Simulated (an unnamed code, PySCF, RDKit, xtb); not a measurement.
# CH6BKSi: from the formula to a structure, part 2 of 2

Only the formula CH6BKSi is given. Aim: find the structure of lowest free energy at 400 K, then its properties.

xtb, the unnamed code and PySCF; isolated molecules. The steps go on from the part before.

## 11. c265ar at MP2/def2-TZVPP

The input, input.yaml:

```yaml
crystal:
  periodic: [false, false, false]
  atoms:
    - symbol: C
      position_ang: [-0.202457, -0.303067, 0.486163]
    - symbol: B
      position_ang: [0.215153, 1.032408, 0.021095]
    - symbol: K
      position_ang: [2.476764, -0.596753, -0.674871]
    - symbol: Si
      position_ang: [0.525809, -1.170056, 1.923570]
    - symbol: H
      position_ang: [-0.408469, 1.705396, -0.783664]
    - symbol: H
      position_ang: [1.312108, 1.505722, 0.369188]
    - symbol: H
      position_ang: [-1.183126, -0.687834, 0.161163]
    - symbol: H
      position_ang: [0.468830, -2.678307, 1.855873]
    - symbol: H
      position_ang: [2.023572, -0.878642, 1.982077]
    - symbol: H
      position_ang: [0.039005, -0.833021, 3.304886]
basis:
  gaussian:
    orbitals: def2-TZVPP
correlation:
  method: mp2
  frozen_orbitals: {H: 0, K: 5, C: 1, B: 1, Si: 5}
total_charge: 0
```

Started as:

```
dft run input.yaml --threads 2 --pin off --max-ram 4350MiB --events-out events.jsonl --progress --plain --runs-dir runs
```

Standard output (excerpt; [...] marks lines left out):

```text
Warning: RAYON_NUM_THREADS=2 ignored (pool sized by the plan → 2); use --threads N
Functional definition: HF
  name "HF"
[...]
1397 factors; integrals over basis functions are off by at most 9.6e-4 eV
[...]
mean field -25964.01084517 eV, -954.1597995213 hartree, gradient 7.0e-6 eV, S^2 0.000000; 0 other end points of the search recorded, 0 dependent functions left out
12 core orbitals not correlated: weight in the atoms' cores, before any rotation towards them, 1.000 or more for the frozen orbitals, at most 0.000 for the correlated occupied ones
reference -25964.01084517 eV, -954.1597995213 hartree; 13, 13 occupied and 196, 196 virtual orbitals, 1397 factors
second order -16.03264801 eV of doubles, -0.00000000 eV of singles
Total energy: -25980.04349317 eV, -954.7489884682 hartree
```

It took 3.6 s on 2 threads of Arm Neoverse V2, shared host.

## 12. c504ar at CCSD(T)/def2-SVP

The input, input.yaml:

```yaml
crystal:
  periodic: [false, false, false]
  atoms:
    - {symbol: C, position_ang: [-0.732776, -2.054988, 1.757489]}
    - {symbol: B, position_ang: [0.565045, -1.406145, 1.603024]}
    - {symbol: K, position_ang: [-0.493364, 0.559577, 3.299293]}
    - {symbol: Si, position_ang: [0.850026, -0.002197, 0.192020]}
    - {symbol: H, position_ang: [0.759136, 1.393628, 0.834168]}
    - {symbol: H, position_ang: [-0.209779, 0.069293, -0.874205]}
    - {symbol: H, position_ang: [2.175167, 0.077960, -0.513553]}
    - {symbol: H, position_ang: [1.438058, -1.499163, 2.472310]}
    - {symbol: H, position_ang: [-1.540082, -1.982549, 1.012253]}
    - {symbol: H, position_ang: [-0.960300, -2.776777, 2.559798]}
basis:
  gaussian:
    orbitals: def2-SVP
correlation:
  method: ccsd_t
  frozen_orbitals: {H: 0, K: 5, C: 1, B: 1, Si: 5}
```

Started as:

```
dft run input.yaml --threads 2 --pin off --max-ram 4350MiB --events-out events.jsonl --progress --plain --runs-dir runs
```

Standard output (excerpt; [...] marks lines left out):

```text
Warning: RAYON_NUM_THREADS=2 ignored (pool sized by the plan → 2); use --threads N
[... 2 set-up lines as earlier in the session ...]
[...]
996 factors; integrals over basis functions are off by at most 1.2e-3 eV
[...]
mean field -25956.86560756 eV, -953.8972168823 hartree, gradient 1.5e-6 eV, S^2 0.000000; 0 other end points of the search recorded, 0 dependent functions left out
12 core orbitals not correlated: weight in the atoms' cores, before any rotation towards them, 1.000 or more for the frozen orbitals, at most 0.000 for the correlated occupied ones
reference -25956.86560756 eV, -953.8972168823 hartree; 13, 13 occupied and 75, 75 virtual orbitals, 996 factors
second order -10.90454573 eV of doubles, -0.00000000 eV of singles
cycle   1  -11.89430486 eV  change   -9.9e-1 eV  update   8.6e-2
[...]
cycle  10  -12.35026523 eV  change    1.4e-5 eV  update   1.6e-5
perturbative correction -0.39549401 eV, -0.0145341366 hartree
Total energy: -25969.61136680 eV, -954.3656148949 hartree
```

Wall time 4.8 s (2 threads of Arm Neoverse V2, shared host).

## 13. Putting it together

Energies in kcal/mol from c265ar; G adds the thermal terms to the CCSD(T)/def2-SVP + MP2/def2-TZVPP - MP2/def2-SVP energy. The columns left of the relaxed level are at the tight-binding geometries, except for labels with r, relaxed at the screening level.

```tsv
label	SMILES	spin	r2SCAN-D4/def2-SVP	r2SCAN-D4/def2-SVP, relaxed	HF/def2-SVP	MP2/def2-SVP	CCSD(T)/def2-SVP + MP2/def2-TZVPP - MP2/def2-SVP	G	share at equilibrium	T1
c265ar	[H]1[SiH2][CH][BH]2[H][K]12 ‡	singlet	0.0	0.0	0.0	0.0	0.0	0.0	99.8 %	0.013
c504ar	[H]1[SiH2][BH]2[CH2][K]12 ‡	singlet	4.2	4.2	7.6	4.5	5.4	5.2	0.2 %	0.012
```

‡ marks the bonded skeleton alone, with all bonds drawn single: no Lewis structure was assigned that passes a check against the bond lengths.

Lowest found: c265ar, `[H]1[SiH2][CH][BH]2[H][K]12` ‡, a singlet of point group C1. Bond lengths: C1–B2 1.475 Å, C1–K3 2.935 Å, B2–K3 2.873 Å, C1–Si4 1.830 Å, B2–H5 1.220 Å, B2–H6 1.244 Å, C1–H7 1.102 Å, Si4–H8 1.511 Å, Si4–H9 1.527 Å, Si4–H10 1.503 Å. Some angles: C1–B2–K3 77.6°, B2–C1–K3 73.0°, B2–C1–Si4 124.3°, K3–C1–Si4 84.3°, C1–K3–B2 29.4°, C1–B2–H5 124.2°, C1–B2–H6 120.4°.

```xyz
10

C    -0.2025   -0.3031    0.4862
B     0.2152    1.0324    0.0211
K     2.4768   -0.5968   -0.6749
Si    0.5258   -1.1701    1.9236
H    -0.4085    1.7054   -0.7837
H     1.3121    1.5057    0.3692
H    -1.1831   -0.6878    0.1612
H     0.4688   -2.6783    1.8559
H     2.0236   -0.8786    1.9821
H     0.0390   -0.8330    3.3049
```

‡ marks the bonded skeleton alone, with all bonds drawn single: no Lewis structure was assigned that passes a check against the bond lengths.

## 14. Density, orbitals and dipole (PBE0/def2-TZVPD)

The input, input.yaml:

```yaml
crystal:
  periodic: [false, false, false]
  atoms:
    - {symbol: C, position_ang: [-0.202457, -0.303067, 0.486163]}
    - {symbol: B, position_ang: [0.215153, 1.032408, 0.021095]}
    - {symbol: K, position_ang: [2.476764, -0.596753, -0.674871]}
    - {symbol: Si, position_ang: [0.525809, -1.170056, 1.923570]}
    - {symbol: H, position_ang: [-0.408469, 1.705396, -0.783664]}
    - {symbol: H, position_ang: [1.312108, 1.505722, 0.369188]}
    - {symbol: H, position_ang: [-1.183126, -0.687834, 0.161163]}
    - {symbol: H, position_ang: [0.468830, -2.678307, 1.855873]}
    - {symbol: H, position_ang: [2.023572, -0.878642, 1.982077]}
    - {symbol: H, position_ang: [0.039005, -0.833021, 3.304886]}
basis:
  gaussian: {orbitals: def2-TZVPD}
total_charge: 0
hamiltonian: {xc: pbe0}
output: {forces: true, orbitals: {seedname: orbitals}}
```

Started as:

```
dft run input.yaml --threads 2 --pin off --max-ram 4350MiB --events-out events.jsonl --progress --plain --runs-dir runs
```

Standard output (excerpt; [...] marks lines left out):

```text
Warning: RAYON_NUM_THREADS=2 ignored (pool sized by the plan → 2); use --threads N
Functional definition: PBE0
  name "PBE0"
[...]
1316 factors; their error is unknown
[...]
mean field -26003.98999227 eV, -955.6290060783 hartree, gradient 2.6e-5 eV, S^2 0.000000; 0 other end points of the search recorded, 0 dependent functions left out
[...]
reference -26003.99004404 eV, -955.6290079811 hartree; 25, 25 occupied and 182, 182 virtual orbitals, 1316 factors
[...]
Atom 5 at     1.312108     1.505722     0.369188 Å, force    -0.216762    -0.096357    -0.071728 eV/Å
Atom 6 at    -1.183126    -0.687834     0.161163 Å, force     0.321528     0.093958     0.091456 eV/Å
Atom 7 at     0.468830    -2.678307     1.855873 Å, force    -0.007659     0.142096    -0.001608 eV/Å
Atom 8 at     2.023572    -0.878642     1.982077 Å, force    -0.115962    -0.020610    -0.016950 eV/Å
Atom 9 at     0.039005    -0.833021     3.304886 Å, force     0.034682    -0.020229    -0.138353 eV/Å
Dipole moment:     1.501120    -0.538847    -0.937546 e Å
```

Wall time 6.3 s (2 threads of Arm Neoverse V2, shared host).

## 15. Frequencies after a tight-binding relaxation (GFN2-xTB)

The input, start.xyz:

```xyz
10
c265ar
C     -0.202457    -0.303067     0.486163
B      0.215153     1.032408     0.021095
K      2.476764    -0.596753    -0.674871
Si     0.525809    -1.170056     1.923570
H     -0.408469     1.705396    -0.783664
H      1.312108     1.505722     0.369188
H     -1.183126    -0.687834     0.161163
H      0.468830    -2.678307     1.855873
H      2.023572    -0.878642     1.982077
H      0.039005    -0.833021     3.304886
```

Started as:

```
xtb start.xyz --gfn 2 --ohess tight
```

Standard output (excerpt; [...] marks lines left out):

```text
[...]
         ::                     SUMMARY                     ::
         :::::::::::::::::::::::::::::::::::::::::::::::::::::
         :: total energy              -8.332754334684 Eh    ::
         :: gradient norm              0.000203086812 Eh/a0 ::
         :: HOMO-LUMO gap              1.247696225299 eV    ::
         ::.................................................::
         :: SCC energy                -8.433493771391 Eh    ::
         :: -> isotropic ES            0.077419497770 Eh    ::
         :: -> anisotropic ES          0.010013306599 Eh    ::
         :: -> anisotropic XC          0.004589829083 Eh    ::
         :: -> dispersion             -0.006610650195 Eh    ::
         :: repulsion energy           0.100739436708 Eh    ::
         :: add. restraining           0.000000000000 Eh    ::
         :: total charge              -0.000000000000 e     ::
         :::::::::::::::::::::::::::::::::::::::::::::::::::::
[...]
          | TOTAL ENERGY               -8.332754334653 Eh   |
          | TOTAL ENTHALPY             -8.266417829424 Eh   |
          | TOTAL FREE ENERGY          -8.306833836056 Eh   |
          | GRADIENT NORM               0.000203195654 Eh/α |
[...]
```

## 16. Electronic excitations (TD-B3LYP/def2-SVPD)

An in-house driver calls PySCF's response routines at TD-B3LYP/def2-SVPD; it has no typed input.

Standard output:

```text
coarse grid: 9928 points
cycle   1  E = -955.6711072195  dE = -4.626e-02  |g| = 5.509e-01  |ddm| = 3.626e+00
cycle   2  E = -955.2432131190  dE =  4.279e-01  |g| = 1.146e+00  |ddm| = 2.746e+00
cycle   3  E = -955.7650419666  dE = -5.218e-01  |g| = 1.104e-01  |ddm| = 2.230e+00
cycle   4  E = -955.7682387594  dE = -3.197e-03  |g| = 7.089e-02  |ddm| = 3.398e-01
cycle   5  E = -955.7699334511  dE = -1.695e-03  |g| = 1.888e-02  |ddm| = 1.229e-01
cycle   6  E = -955.7700500398  dE = -1.166e-04  |g| = 2.852e-03  |ddm| = 3.202e-02
cycle   7  E = -955.7700528445  dE = -2.805e-06  |g| = 5.824e-04  |ddm| = 6.508e-03
final grid: 79256 points
cycle   8  E = -955.8122531448  dE = -1.240e-05  |g| = 2.606e-03  |ddm| = 4.805e-02
cycle   9  E = -955.8122488578  dE =  4.287e-06  |g| = 4.654e-03  |ddm| = 8.528e-03
cycle  10  E = -955.8122551280  dE = -6.270e-06  |g| = 1.806e-04  |ddm| = 5.517e-03
cycle  11  E = -955.8122551378  dE = -9.748e-09  |g| = 8.333e-05  |ddm| = 4.323e-04
cycle  12  E = -955.8122551402  dE = -2.390e-09  |g| = 2.185e-05  |ddm| = 1.633e-04
cycle  13  E = -955.8122551403  dE = -1.808e-10  |g| = 5.473e-06  |ddm| = 4.453e-05
converged SCF energy = -955.8122551403

Static polarisability (au): isotropic 83.425, principal 70.263 81.214 98.798

Singlet excitations
state   eV       nm        f      main configurations
  1   2.9557    419.5   0.04952   H->L 0.99
  2   4.2256    293.4   0.02591   H->L+1 0.66, H->L+2 0.33
  3   4.2812    289.6   0.03617   H->L+2 0.65, H->L+1 0.33
  4   4.6714    265.4   0.01006   H->L+3 0.95
  5   4.7092    263.3   0.00965   H-1->L 0.95
  6   4.9852    248.7   0.03510   H->L+4 0.93
  7   5.1311    241.6   0.13675   H->L+5 0.92
  8   5.5589    223.0   0.00770   H-2->L 0.98

Triplet excitations (Tamm-Dancoff, eV): 2.8139 3.6239 4.2441
```

The roots found:

```tsv
excited state	energy (eV)	strength
1	2.956	0.0495
2	4.226	0.0259
3	4.281	0.0362
4	4.671	0.0101
5	4.709	0.0097
6	4.985	0.0351
7	5.131	0.1368
8	5.559	0.0077
```

## 17. NMR shieldings (GIAO PBE0/pcSseg-1)

An in-house driver calls PySCF's response routines at GIAO PBE0/pcSseg-1; it has no typed input.

Standard output:

```text
coarse grid: 9928 points
cycle   1  E = -955.4156815801  dE = -4.724e-02  |g| = 5.215e-01  |ddm| = 2.681e+00
cycle   2  E = -955.2627205624  dE =  1.530e-01  |g| = 8.354e-01  |ddm| = 1.758e+00
cycle   3  E = -955.4998911204  dE = -2.372e-01  |g| = 8.361e-02  |ddm| = 1.294e+00
cycle   4  E = -955.5012693704  dE = -1.378e-03  |g| = 5.221e-02  |ddm| = 1.392e-01
cycle   5  E = -955.5021599178  dE = -8.905e-04  |g| = 6.202e-03  |ddm| = 5.982e-02
cycle   6  E = -955.5021729405  dE = -1.302e-05  |g| = 8.869e-04  |ddm| = 9.792e-03
cycle   7  E = -955.5021732850  dE = -3.445e-07  |g| = 2.708e-04  |ddm| = 1.782e-03
final grid: 79256 points
cycle   8  E = -955.5103001941  dE = -1.094e-05  |g| = 4.885e-03  |ddm| = 1.349e-02
cycle   9  E = -955.5102936889  dE =  6.505e-06  |g| = 6.688e-03  |ddm| = 1.210e-02
cycle  10  E = -955.5103063366  dE = -1.265e-05  |g| = 8.266e-04  |ddm| = 7.360e-03
cycle  11  E = -955.5103065067  dE = -1.702e-07  |g| = 2.322e-04  |ddm| = 9.279e-04
cycle  12  E = -955.5103065244  dE = -1.770e-08  |g| = 2.469e-05  |ddm| = 2.727e-04
cycle  13  E = -955.5103065246  dE = -1.442e-10  |g| = 7.269e-06  |ddm| = 3.701e-05
converged SCF energy = -955.5103065246

GIAO shielding tensors (ppm)
atom      isotropic    diamagn.    paramagn.     s11        s22        s33       span
  0 C      101.753     253.870    -152.116    -11.283    118.444    198.100    209.383
  1 B       61.930     192.291    -130.360    -13.576     73.170    126.198    139.774
  2 K     1234.287    1328.385     -94.098   1183.526   1226.863   1292.471    108.945
  3 Si     422.827     878.101    -455.274    364.497    406.824    497.159    132.662
  4 H       25.805      29.361      -3.556     22.415     26.596     28.404      5.990
  5 H       26.193      30.575      -4.382     20.313     27.640     30.626     10.313
  6 H       27.181      30.929      -3.748     25.386     26.558     29.598      4.212
  7 H       26.727      28.019      -1.292     23.947     24.607     31.627      7.680
  8 H       27.390      29.264      -1.874     24.209     28.297     29.665      5.456
  9 H       26.495      27.283      -0.787     23.167     24.012     32.308      9.141
```

Isotropic shieldings (absolute, not shifts):

```tsv
atoms	shielding (ppm)
C1	101.8
B2	61.9
K3	1234.3
Si4	422.8
H5	25.80
H6	26.19
H7	27.18
H8	26.73
H9	27.39
H10	26.50
```

## 18. The cation at the same geometry (PBE0/def2-TZVPD)

The input, input.yaml:

```yaml
crystal:
  periodic: [false, false, false]
  atoms:
    - symbol: C
      position_ang: [-0.202457, -0.303067, 0.486163]
    - symbol: B
      position_ang: [0.215153, 1.032408, 0.021095]
    - symbol: K
      position_ang: [2.476764, -0.596753, -0.674871]
    - symbol: Si
      position_ang: [0.525809, -1.170056, 1.923570]
    - symbol: H
      position_ang: [-0.408469, 1.705396, -0.783664]
    - symbol: H
      position_ang: [1.312108, 1.505722, 0.369188]
    - symbol: H
      position_ang: [-1.183126, -0.687834, 0.161163]
    - symbol: H
      position_ang: [0.468830, -2.678307, 1.855873]
    - symbol: H
      position_ang: [2.023572, -0.878642, 1.982077]
    - symbol: H
      position_ang: [0.039005, -0.833021, 3.304886]
basis:
  gaussian:
    orbitals: def2-TZVPD
hamiltonian:
  xc: {name: PBE0}
total_charge: 1
magnetization:
  spin_polarized: true
  initial_magnetization: 1
```

Started as:

```
dft run input.yaml --threads 2 --pin off --max-ram 4350MiB --events-out events.jsonl --progress --plain --runs-dir runs
```

Standard output (excerpt; [...] marks lines left out):

```text
Warning: RAYON_NUM_THREADS=2 ignored (pool sized by the plan → 2); use --threads N
[... 2 set-up lines as earlier in the session ...]
[...]
1316 factors; their error is unknown
[...]
mean field -25996.81197701 eV, -955.3652188829 hartree, gradient 2.4e-5 eV, S^2 0.754450; 0 other end points of the search recorded, 0 dependent functions left out
reference -25996.81201971 eV, -955.3652204523 hartree; 25, 24 occupied and 182, 183 virtual orbitals, 1316 factors
Total energy: -25996.81201971 eV, -955.3652204523 hartree
```

It took 9.9 s on 2 threads of Arm Neoverse V2, shared host; peak memory 0.7 GiB.

Difference from the parent: 7.18 eV.

## 19. The anion at the same geometry (PBE0/def2-TZVPD)

input.yaml: that of step 18 with these lines changed.

```diff
@@ -26,5 +26,3 @@
     orbitals: def2-TZVPD
-hamiltonian:
-  xc: {name: PBE0}
-total_charge: 1
+total_charge: -1
 magnetization:
@@ -32 +30,5 @@
   initial_magnetization: 1
+scf:
+  lower_state_search: off
+hamiltonian:
+  xc: {name: PBE0}
```

Started as:

```
dft run input.yaml --threads 2 --pin off --max-ram 4350MiB --events-out events.jsonl --progress --plain --runs-dir runs
```

Standard output (excerpt; [...] marks lines left out):

```text
Warning: RAYON_NUM_THREADS=2 ignored (pool sized by the plan → 2); use --threads N
[... 2 set-up lines as earlier in the session ...]
[...]
1316 factors; their error is unknown
[...]
mean field -26004.55548246 eV, -955.6497874596 hartree, gradient 3.7e-6 eV, S^2 0.750057; 0 other end points of the search recorded, 0 dependent functions left out
reference -26004.55555372 eV, -955.6497900783 hartree; 26, 25 occupied and 181, 182 virtual orbitals, 1316 factors
Total energy: -26004.55555372 eV, -955.6497900783 hartree
Checks for a lower state left out: stability, starts, cluster_reference, orbital_swaps, neighbouring_geometries, increment
```

It took 6.9 s on 2 threads of Arm Neoverse V2, shared host; peak memory 0.63 GiB.

Parent less the species with the added electron: 0.57 eV.

## 20. The triplet at the same geometry (PBE0/def2-TZVPD)

The input, input.yaml:

```yaml
crystal:
  periodic: [false, false, false]
  atoms:
    - {symbol: C, position_ang: [-0.202457, -0.303067, 0.486163]}
    - {symbol: B, position_ang: [0.215153, 1.032408, 0.021095]}
    - {symbol: K, position_ang: [2.476764, -0.596753, -0.674871]}
    - {symbol: Si, position_ang: [0.525809, -1.170056, 1.923570]}
    - {symbol: H, position_ang: [-0.408469, 1.705396, -0.783664]}
    - {symbol: H, position_ang: [1.312108, 1.505722, 0.369188]}
    - {symbol: H, position_ang: [-1.183126, -0.687834, 0.161163]}
    - {symbol: H, position_ang: [0.468830, -2.678307, 1.855873]}
    - {symbol: H, position_ang: [2.023572, -0.878642, 1.982077]}
    - {symbol: H, position_ang: [0.039005, -0.833021, 3.304886]}
basis:
  gaussian:
    orbitals: def2-TZVPD
magnetization:
  spin_polarized: true
  initial_magnetization: 2
hamiltonian:
  xc: {name: PBE0}
```

Started as:

```
dft run input.yaml --threads 2 --pin off --max-ram 4350MiB --events-out events.jsonl --progress --plain --runs-dir runs
```

Standard output (excerpt; [...] marks lines left out):

```text
Warning: RAYON_NUM_THREADS=2 ignored (pool sized by the plan → 2); use --threads N
[... 2 set-up lines as earlier in the session ...]
[...]
1316 factors; their error is unknown
[...]
mean field -26000.80400899 eV, -955.5119233526 hartree, gradient 4.2e-5 eV, S^2 2.005607; 3 other end points of the search recorded, 0 dependent functions left out
reference -26000.80407153 eV, -955.5119256507 hartree; 26, 24 occupied and 181, 183 virtual orbitals, 1316 factors
Total energy: -26000.80407153 eV, -955.5119256507 hartree
```

Run time: 22 s. Hardware: 2 threads of Arm Neoverse V2, shared host; peak memory 0.73 GiB.

It lies 3.19 eV above the singlet.

## 21. Summary of results

What follows sums up all 2 parts.

| quantity | value |
| --- | --- |
| lowest structure found | [H]1[SiH2][CH][BH]2[H][K]12 ‡, singlet, C1 |
| next finalist | [H]1[SiH2][BH]2[CH2][K]12 ‡, singlet, 5.2 kcal/mol higher in G |
| share at equilibrium, among the finalists | 99.8 % |
| funnel | 58 starts, 41 minima at GFN2-xTB, 20 screening runs, 3 rescued, 6 relaxed, 2 ranked |
| harmonic wavenumbers, lowest and highest (r2SCAN-D4/def2-SVP) | 91 and 3098 cm⁻¹ |
| rotational constants, same geometry | 0.1794, 0.07727, 0.0582 cm⁻¹ |
| dipole moment (PBE0/def2-TZVPD) | 8.89 D |
| HOMO energy (PBE0/def2-TZVPD) | -5.38 eV |
| LUMO energy (PBE0/def2-TZVPD) | -1.29 eV |
| HOMO–LUMO gap (PBE0/def2-TZVPD) | 4.09 eV |
| lowest excitation (TD-B3LYP/def2-SVPD) | 2.96 eV (f = 0.050) |
| strongest of the states computed, same level | 5.13 eV (f = 0.137) |
| lowest triplet excitation, same level, Tamm-Dancoff | 2.81 eV |
| vertical ionisation energy | 7.18 eV |
| vertical electron affinity | 0.57 eV |
| vertical triplet less singlet | +3.19 eV |

**Reading.** `[H]1[SiH2][CH][BH]2[H][K]12` ‡ comes out lowest. The margin of 5.2 kcal/mol over the next finalist is beyond the usual error of the last level; it says nothing of structures that weren't ranked. r2SCAN-D4/def2-SVP, r2SCAN-D4/def2-SVP, relaxed, HF/def2-SVP and MP2/def2-SVP already put its bonding pattern lowest among the structures in one piece. 12 minima inside the window were never screened. Lowest found is not proven lowest: the search is finite, and each finalist counts with one conformer. Patterns outside the rules of the enumeration were met only by chance. Bonds to the alkali or alkaline-earth atom are largely ionic, and its place along soft bends is ill-defined. The lowest isomer need not be the one that is made and kept in a bottle, which depends on barriers.

‡ marks the bonded skeleton alone, with all bonds drawn single: no Lewis structure was assigned that passes a check against the bond lengths.
